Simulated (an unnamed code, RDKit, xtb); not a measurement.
# C4H7FSi: ranking a sample of isomers, part 2 of 2

A sample of isomers of C4H7FSi is drawn. Aim: find which of them has the lowest free energy at 298.15 K, then its properties. The sample is small against all isomers, and the most stable one of this formula need not be in it.

xtb, the unnamed code and PySCF; isolated molecules. Earlier steps stand in the parts before.

## 6. Ranking at PBE-D3(BJ)/def2-SVP

```tsv
label	spin	r2SCAN-D4/def2-SVP (kcal/mol)	PBE-D3(BJ)/def2-SVP, relaxed (kcal/mol)	time
c394a	singlet	0.0	0.0	25 s
c053a	singlet	38.1	37.2	42 s
c008b	singlet	44.6	44.4	24 s
```

c394a: Bond lengths: C1–C2 1.514 Å, C2–C3 1.353 Å, C3–C4 1.514 Å, C1–Si6 1.896 Å, C4–Si6 1.896 Å, F5–Si6 1.648 Å, Si6–H7 1.501 Å, C1–H8 1.113 Å, C1–H9 1.112 Å, C2–H10 1.104 Å, C3–H11 1.104 Å, C4–H12 1.112 Å, C4–H13 1.113 Å. Some angles: C1–C2–C3 119.2°, C2–C1–Si6 102.0°, C2–C3–C4 119.2°, C3–C4–Si6 102.0°, C1–Si6–C4 96.5°, C1–Si6–F5 110.6°, C4–Si6–F5 110.6°, C1–C2–H10 119.9°, C3–C2–H10 120.9°, C2–C1–H8 111.8°.

c053a: Bond lengths: C1–C2 1.317 Å, C2–C3 1.321 Å, C3–C4 1.510 Å, C4–Si6 1.888 Å, F5–Si6 1.644 Å, C1–H7 1.104 Å, C1–H8 1.104 Å, C3–H9 1.107 Å, C4–H10 1.111 Å, C4–H11 1.113 Å, Si6–H12 1.504 Å, Si6–H13 1.501 Å. Some angles: C1–C2–C3 179.7°, C2–C3–C4 125.4°, C3–C4–Si6 111.6°, C4–Si6–F5 108.2°, C2–C1–H7 121.5°, C2–C1–H8 121.5°, C2–C3–H9 118.1°, C4–C3–H9 116.5°, C3–C4–H10 111.2°, C3–C4–H11 110.8°.

c008b: Bond lengths: C1–C2 1.223 Å, C2–C3 1.462 Å, C3–C4 1.547 Å, C4–Si6 1.885 Å, F5–Si6 1.647 Å, C1–H7 1.081 Å, C3–H8 1.112 Å, C3–H9 1.112 Å, C4–H10 1.111 Å, C4–H11 1.112 Å, Si6–H12 1.499 Å, Si6–H13 1.503 Å. Some angles: C1–C2–C3 178.5°, C2–C3–C4 113.6°, C3–C4–Si6 114.7°, C4–Si6–F5 107.5°, C2–C1–H7 179.4°, C2–C3–H8 109.0°, C2–C3–H9 109.0°, C4–C3–H8 109.3°, C4–C3–H9 109.9°, C3–C4–H10 109.4°.

## 7. Harmonic analysis of the finalists

The lowest few in one piece go on as finalists. In this search the thermal terms come from GFN2-xTB at its own nearest minimum. The first, c394a:

The input, start.xyz:

```xyz
13
c394a
C      1.499231     1.805813    -0.389067
C      2.484641     0.952467     0.381711
C      2.088742    -0.255855     0.845498
C      0.671504    -0.719347     0.581012
F     -1.111517     1.569208     0.892089
Si    -0.111699     0.826611    -0.187794
H     -0.926117     0.615859    -1.431203
H      1.796994     1.920665    -1.455791
H      1.422520     2.837977     0.017525
H      3.511158     1.318373     0.556290
H      2.783011    -0.901858     1.410091
H      0.150479    -1.042913     1.508591
H      0.644007    -1.596163    -0.104694
```

Run with:

```console
$ xtb start.xyz --gfn 2 --ohess tight
```

Standard output, shortened:

```text
* xtb version 6.7.1
[...]
          :  # basis functions                  37          :
[...]
          :  # electrons                        34          :
[...]
          :  Hamiltonian                  GFN2-xTB          :
[...]
          :  net charge                          0          :
          :  unpaired electrons                  0          :
[...]
   *** convergence criteria satisfied after 12 iterations ***
[...]
   *** GEOMETRY OPTIMIZATION CONVERGED AFTER 20 ITERATIONS ***
[...]
   *** convergence criteria satisfied after 3 iterations ***
[...]
         ::                     SUMMARY                     ::
         :::::::::::::::::::::::::::::::::::::::::::::::::::::
         :: total energy             -18.621944754664 Eh    ::
         :: gradient norm              0.000069794627 Eh/a0 ::
         :: HOMO-LUMO gap              5.213340079560 eV    ::
         ::.................................................::
         :: SCC energy               -18.852689759998 Eh    ::
         :: -> isotropic ES            0.030322630264 Eh    ::
         :: -> anisotropic ES          0.002718474159 Eh    ::
         :: -> anisotropic XC          0.007455497950 Eh    ::
         :: -> dispersion             -0.008449802055 Eh    ::
         :: repulsion energy           0.230745005334 Eh    ::
         :: add. restraining           0.000000000000 Eh    ::
         :: total charge               0.000000000000 e     ::
         :::::::::::::::::::::::::::::::::::::::::::::::::::::
[...]
        17        2.0000           -0.3857670             -10.4973 (HOMO)
        18                         -0.1941803              -5.2839 (LUMO)
[...]
molecular dipole:
                 x           y           z       tot (Debye)
 q only:        0.020      -0.206      -0.518
   full:        0.405      -0.293      -0.418       1.656
molecular quadrupole (traceless):
[...]
          | TOTAL ENERGY              -18.621944754678 Eh   |
          | TOTAL ENTHALPY            -18.516975438468 Eh   |
          | TOTAL FREE ENERGY         -18.555210929901 Eh   |
          | GRADIENT NORM               0.000069774666 Eh/α |
[...]
```

## 8. Thermal terms of the finalists

As xtb prints them, at 298.15 K, with its own treatment of low modes:

```tsv
label	SMILES	spin	lowest mode (cm⁻¹)	zero-point (kcal/mol)	G − E (kcal/mol)
c394a	F[SiH]1CC=CC1	singlet	73	61.1	41.9
c053a	C=C=CC[SiH2]F	singlet	38	57.5	36.9
c008b	C#CCC[SiH2]F	singlet	35	58.1	37.7
```

## 9. The final energy

Each finalist gets a single point at CCSD(T)/def2-SVP + MP2/def2-TZVPP - MP2/def2-SVP.

c394a, CCSD(T)/def2-SVP:

The input, input.yaml:

```yaml
crystal:
  periodic: [false, false, false]
  atoms:
    - {symbol: C, position_ang: [1.499231, 1.805813, -0.389067]}
    - {symbol: C, position_ang: [2.484641, 0.952467, 0.381711]}
    - {symbol: C, position_ang: [2.088742, -0.255855, 0.845498]}
    - {symbol: C, position_ang: [0.671504, -0.719347, 0.581012]}
    - {symbol: F, position_ang: [-1.111517, 1.569208, 0.892089]}
    - {symbol: Si, position_ang: [-0.111699, 0.826611, -0.187794]}
    - {symbol: H, position_ang: [-0.926117, 0.615859, -1.431203]}
    - {symbol: H, position_ang: [1.796994, 1.920665, -1.455791]}
    - {symbol: H, position_ang: [1.422520, 2.837977, 0.017525]}
    - {symbol: H, position_ang: [3.511158, 1.318373, 0.556290]}
    - {symbol: H, position_ang: [2.783011, -0.901858, 1.410091]}
    - {symbol: H, position_ang: [0.150479, -1.042913, 1.508591]}
    - {symbol: H, position_ang: [0.644007, -1.596163, -0.104694]}
basis:
  gaussian:
    orbitals: def2-SVP
correlation:
  method: ccsd_t
  frozen_orbitals: {H: 0, F: 1, C: 1, Si: 5}
```

Run with:

```console
$ dft run input.yaml --threads 2 --pin off --max-ram 4350MiB --events-out events.jsonl --progress --plain --runs-dir runs
```

Standard output, shortened:

```text
Warning: RAYON_NUM_THREADS=2 ignored (pool sized by the plan → 2); use --threads N
Functional definition: HF
  name "HF"
[...]
1243 factors; integrals over basis functions are off by at most 1.2e-3 eV
[...]
mean field -14794.41584390 eV, -543.6847542481 hartree, gradient 1.3e-6 eV, S^2 0.000000; 0 other end points of the search recorded, 0 dependent functions left out; unrestricted orbitals would lower it
10 core orbitals not correlated: weight in the atoms' cores, before any rotation towards them, 1.000 or more for the frozen orbitals, at most 0.000 for the correlated occupied ones
reference -14794.41584390 eV, -543.6847542481 hartree; 17, 17 occupied and 96, 96 virtual orbitals, 1243 factors
second order -22.30113882 eV of doubles, -0.00000000 eV of singles
cycle   1  -23.05594110 eV  change   -7.5e-1 eV  update   1.1e-1
[...]
cycle   8  -23.78047172 eV  change    1.6e-5 eV  update   3.8e-5
perturbative correction -0.74628543 eV, -0.0274254838 hartree
Total energy: -14818.94260105 eV, -544.5860959485 hartree
```

It took 20 s on 2 threads of Intel Xeon at 2.70GHz, shared host; peak memory 0.76 GiB.

## 10. c394a at MP2/def2-TZVPP

input.yaml: that of step 9 with these lines changed.

```diff
@@ -18,5 +18,8 @@
   gaussian:
-    orbitals: def2-SVP
+    orbitals: def2-TZVPP
+magnetization:
+  spin_polarized: false
+  initial_magnetization: 0
 correlation:
-  method: ccsd_t
+  method: mp2
   frozen_orbitals: {H: 0, F: 1, C: 1, Si: 5}
```

Run with:

```console
$ dft run input.yaml --threads 2 --pin off --max-ram 4350MiB --events-out events.jsonl --progress --plain --runs-dir runs
```

Standard output:

```text
Warning: RAYON_NUM_THREADS=2 ignored (pool sized by the plan → 2); use --threads N
[... 2 set-up lines as earlier in the session ...]
  exchange = exact_x
  correlation = 0
1752 factors; integrals over basis functions are off by at most 1.2e-3 eV
mean field evaluation 1: about -14800.4205 eV, gradient 4.3e1 eV
mean field evaluation 2: about -14800.7207 eV, gradient 4.3e1 eV
mean field evaluation 4: about -14805.3376 eV, gradient 4.6e0 eV
mean field evaluation 8: about -14805.4180 eV, gradient 2.9e-1 eV
mean field -14805.41830680 eV, -544.0890873019 hartree, gradient 8.0e-6 eV, S^2 0.000000; 0 other end points of the search recorded, 0 dependent functions left out
10 core orbitals not correlated: weight in the atoms' cores, before any rotation towards them, 1.000 or more for the frozen orbitals, at most 0.000 for the correlated occupied ones
reference -14805.41830680 eV, -544.0890873019 hartree; 17, 17 occupied and 268, 268 virtual orbitals, 1752 factors
second order -27.91162168 eV of doubles, -0.00000000 eV of singles
Total energy: -14833.32992848 eV, -545.1148204795 hartree
```

Run time: 13 s. Hardware: 2 threads of Intel Xeon at 2.70GHz, shared host; peak memory 0.89 GiB.

## 11. c053a at CCSD(T)/def2-SVP

The input, input.yaml:

```yaml
crystal:
  periodic: [false, false, false]
  atoms:
    - {symbol: C, position_ang: [0.429258, 1.262268, -2.196141]}
    - {symbol: C, position_ang: [1.084341, 0.649014, -1.232357]}
    - {symbol: C, position_ang: [1.741871, 0.027622, -0.269812]}
    - {symbol: C, position_ang: [1.817319, -1.468987, -0.086296]}
    - {symbol: F, position_ang: [1.446527, -1.249239, 2.746312]}
    - {symbol: Si, position_ang: [0.846345, -2.033912, 1.431616]}
    - {symbol: H, position_ang: [-0.636263, 1.532252, -2.089363]}
    - {symbol: H, position_ang: [0.921308, 1.534830, -3.146538]}
    - {symbol: H, position_ang: [2.251047, 0.644403, 0.495091]}
    - {symbol: H, position_ang: [1.411268, -2.003646, -0.971425]}
    - {symbol: H, position_ang: [2.872115, -1.798689, 0.042282]}
    - {symbol: H, position_ang: [1.014417, -3.510663, 1.659995]}
    - {symbol: H, position_ang: [-0.604228, -1.672340, 1.300337]}
basis:
  gaussian: {orbitals: def2-SVP}
correlation: {method: ccsd_t, frozen_orbitals: {H: 0, F: 1, C: 1, Si: 5}}
```

Run with:

```console
$ dft run input.yaml --threads 2 --pin off --max-ram 4350MiB --events-out events.jsonl --progress --plain --runs-dir runs
```

Standard output, shortened:

```text
Warning: RAYON_NUM_THREADS=2 ignored (pool sized by the plan → 2); use --threads N
[... 2 set-up lines as earlier in the session ...]
[...]
1241 factors; integrals over basis functions are off by at most 1.2e-3 eV
[...]
mean field -14792.91840181 eV, -543.6297242663 hartree, gradient 2.8e-6 eV, S^2 0.000000; 0 other end points of the search recorded, 0 dependent functions left out; unrestricted orbitals would lower it
10 core orbitals not correlated: weight in the atoms' cores, before any rotation towards them, 1.000 or more for the frozen orbitals, at most 0.000 for the correlated occupied ones
reference -14792.91840181 eV, -543.6297242663 hartree; 17, 17 occupied and 96, 96 virtual orbitals, 1241 factors
second order -22.11756668 eV of doubles, -0.00000000 eV of singles
cycle   1  -22.90999602 eV  change   -7.9e-1 eV  update   1.1e-1
[...]
cycle   9  -23.71173159 eV  change   -3.0e-5 eV  update   2.6e-5
perturbative correction -0.76159504 eV, -0.0279881016 hartree
Total energy: -14817.39172844 eV, -544.5291024315 hartree
```

It took 18 s on 2 threads of Intel Xeon at 2.70GHz, shared host; peak memory 0.75 GiB.

For c394a, c053a the log finds that unrestricted Hartree-Fock orbitals lie lower, a sign to watch the closed-shell reference there.

## 12. The ranking

Energies in kcal/mol from c394a; G adds the thermal terms to the CCSD(T)/def2-SVP + MP2/def2-TZVPP - MP2/def2-SVP energy. The columns left of the relaxed level are at the tight-binding geometries.

```tsv
label	SMILES	spin	GFN2-xTB	HF/STO-3G	r2SCAN-D4/def2-SVP	PBE-D3(BJ)/def2-SVP	HF/def2-SVP	MP2/def2-SVP	CCSD(T)/def2-SVP + MP2/def2-TZVPP - MP2/def2-SVP	G	share at equilibrium	T1
c394a	F[SiH]1CC=CC1	singlet	0.0	0.0	0.0	0.0	0.0	0.0	0.0	0.0	100.0 %	0.011
c053a	C=C=CC[SiH2]F	singlet	25.0	64.4	38.1	37.2	34.5	38.8	36.3	31.3	< 0.1 %	0.012
c008b	C#CCC[SiH2]F	singlet	23.9	54.1	44.6	44.4	36.7	37.1	38.6	34.4	< 0.1 %	0.011
```

Lowest found: c394a, `F[SiH]1CC=CC1`, a singlet. Bond lengths: C1–C2 1.514 Å, C2–C3 1.353 Å, C3–C4 1.514 Å, C1–Si6 1.896 Å, C4–Si6 1.896 Å, F5–Si6 1.648 Å, Si6–H7 1.501 Å, C1–H8 1.113 Å, C1–H9 1.112 Å, C2–H10 1.104 Å, C3–H11 1.104 Å, C4–H12 1.112 Å, C4–H13 1.113 Å. Some angles: C1–C2–C3 119.2°, C2–C1–Si6 102.0°, C2–C3–C4 119.2°, C3–C4–Si6 102.0°, C1–Si6–C4 96.5°, C1–Si6–F5 110.6°, C4–Si6–F5 110.6°, C1–C2–H10 119.9°, C3–C2–H10 120.9°, C2–C1–H8 111.8°.

```xyz
13

C     1.4992    1.8058   -0.3891
C     2.4846    0.9525    0.3817
C     2.0887   -0.2559    0.8455
C     0.6715   -0.7193    0.5810
F    -1.1115    1.5692    0.8921
Si   -0.1117    0.8266   -0.1878
H    -0.9261    0.6159   -1.4312
H     1.7970    1.9207   -1.4558
H     1.4225    2.8380    0.0175
H     3.5112    1.3184    0.5563
H     2.7830   -0.9019    1.4101
H     0.1505   -1.0429    1.5086
H     0.6440   -1.5962   -0.1047
```

## 13. Results

This closing draws on all 2 parts.

```
                                 quantity                                                                    value
                   lowest structure found                                                   F[SiH]1CC=CC1, singlet
                            next finalist                        C=C=CC[SiH2]F, singlet, 31.3 kcal/mol higher in G
share at equilibrium, among the finalists                                                                  100.0 %
                                   funnel  28 starts, 27 minima at GFN2-xTB, 7 screening runs, 3 relaxed, 3 ranked
```

The lowest structure found is `F[SiH]1CC=CC1`. Among the finalists first place is clear (31.3 kcal/mol); structures outside the list aren't covered. GFN2-xTB, HF/STO-3G, r2SCAN-D4/def2-SVP, PBE-D3(BJ)/def2-SVP, HF/def2-SVP and MP2/def2-SVP already put its bonding pattern lowest among the structures in one piece. One minimum inside the window was never screened. The search is not exhaustive (a finite list of starts, one conformer a finalist), so a lower isomer can't be ruled out. Only 14 drawn patterns were tried, so whole families of isomers are missing, and the result ranks this sample alone.
